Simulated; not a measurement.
Runs of the program on MoSe. It takes space group Pm-3m (No. 221, cubic). The conventional cell has a = 3.500 Å, b = 3.500 Å, c = 3.500 Å, α = 90.00°, β = 90.00°, γ = 90.00°. Mo (site symmetry m-3m) has 8 Se at 3.03 Å as nearest neighbours. Se (site symmetry m-3m) is surrounded by 8 Mo at 3.03 Å. The cell was built by a generator and needn't be a form met in nature.

```csv
task,level,cell,cutoff (eV),points for each segment of the path,gap on the mesh (eV),pressure (GPa),relaxed volume (Å³/atom)
single point,r2SCAN0,as given,500,-,none,-33.1,-
single point,HF,as given,420,-,7.60,(a),-
relaxation of cell and atoms,HSEsol,relaxed,420,-,none,0.0,14.60
band structure,HSEsol,as given,420,4,none,-34.5,-
band structure,HSE03,as given,420,4,none,-31.1,-
single point,r2SCAN50,as given,500,-,none,-37.8,-
relaxation of cell and atoms,HSE03,relaxed,420,-,none,0.0,14.98
relaxation of cell and atoms,HF,relaxed,420,-,7.58,0.0,(b)
single point,r2SCANh,as given,500,-,none,-30.3,-
```

Alike in all rows: potentials or basis built-in PAW; no spin polarisation; k mesh 4 × 4 × 4; smearing fermi-dirac 0.05 eV; the mesh is coarse, so values aren't converged.

**Question.** Estimate the missing entries.

**Answer.** (a) -1.6; (b) 21.00.

Caveats: all runs use coarse meshes; the PAW data sets come from PBE, with cores solved anew for the run's functional, which leaves a small shift of forces and pressure; the thresholds are loose for stress (some runs); the pressure on the cell as given is tens of GPa (some runs); the plane-wave basis is chosen anew once the cell has moved, so the energies of steps on either side of that aren't comparable (some runs); the volume moved by over 15 % (some runs).

A k mesh can miss the band edges, and the runs leave out spin-orbit coupling on Mo, Se.

A gap of «none» marks a metal or a gap under the smearing width.

Run times: 9 timed runs behind this (inputs of 2 atoms) took 10 to 95 s of wall time each (median 25 s), on one NVIDIA H100 GPU, with 2 threads of AMD EPYC 7R13 (Zen 3). For example: r2SCAN0 single point, 10 s; HSE03 band structure, 15 s; HSEsol band structure, 17 s; HSEsol cell relaxation, 64 s; HF single point, 66 s; HF cell relaxation, 95 s. The times give a sense of scale, and aren't a controlled comparison. The hosts were shared with other jobs. The program was a development build.
